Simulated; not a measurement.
This script drives the DFT code, driven from Python.

`run_spin.py`
```python
'''Vertical spin-state energies of ClHIn.'''

import dft as az

geometry_ang = [
    ('Cl', [-1.8501, 0.5383, -0.9624]),
    ('In', [0.449, 0.3207, 0.2834]),
    ('H', [1.3902, -0.9237, 0.6658]),
]
mol = az.Crystal.molecule()
for symbol, xyz in geometry_ang:
    mol = mol.atom(symbol, xyz)

model = (
    mol.calculation()
    .basis(gaussian='def2-SVP')  # the orbital basis, by name
    .functional('r2scan', dispersion='d4')
)
found = {}
for unpaired in [1, 3]:
    data = model.spin('collinear', total=unpaired).run(threads=1).report
    s = unpaired / 2
    found[unpaired] = data['free_energy_ev']
    print(f'2S+1 = {unpaired + 1}: E = {found[unpaired]:.5f} eV, <S^2> = {abs(data["mean_field"]["state"]["spin_squared"]):.3f} (pure state {s * (s + 1):.2f})')
lowest = min(found, key=found.get)
for unpaired, e in found.items():
    print(f'multiplicity {unpaired + 1}: {(e - found[lowest]):.3f} eV above the lowest')
```

It is started by `python run_spin.py`. How long does it take on 1 thread of Arm Neoverse V1, on a shared host, and how much memory does it need?

It took about 43 s, with a peak of 0.21 GiB, for 2 runs of the engine.

`python run_spin.py` gives:
```text
2S+1 = 2: E = -17709.79650 eV, <S^2> = 0.756 (pure state 0.75)
2S+1 = 4: E = -17705.19140 eV, <S^2> = 3.759 (pure state 3.75)
multiplicity 2: 0.000 eV above the lowest
multiplicity 4: 4.605 eV above the lowest
```

In order: multiplicity 2 (+0.00 eV) and multiplicity 4 (+4.61 eV), all at the one geometry.

Reading the output:
- Total energies depend on the basis set; only differences at equal settings carry meaning.
- The geometry is a force-field or estimated start, not a minimum of this method, and the basis set is short of its limit. All parts are taken at fixed geometry, without zero-point energy.
- def2 sets replace the cores of elements past krypton by effective core potentials.
- The species is open-shell (spin multiplicity 2).
- Spin-orbit coupling, which mixes and shifts the spin states of heavy atoms, is left out.
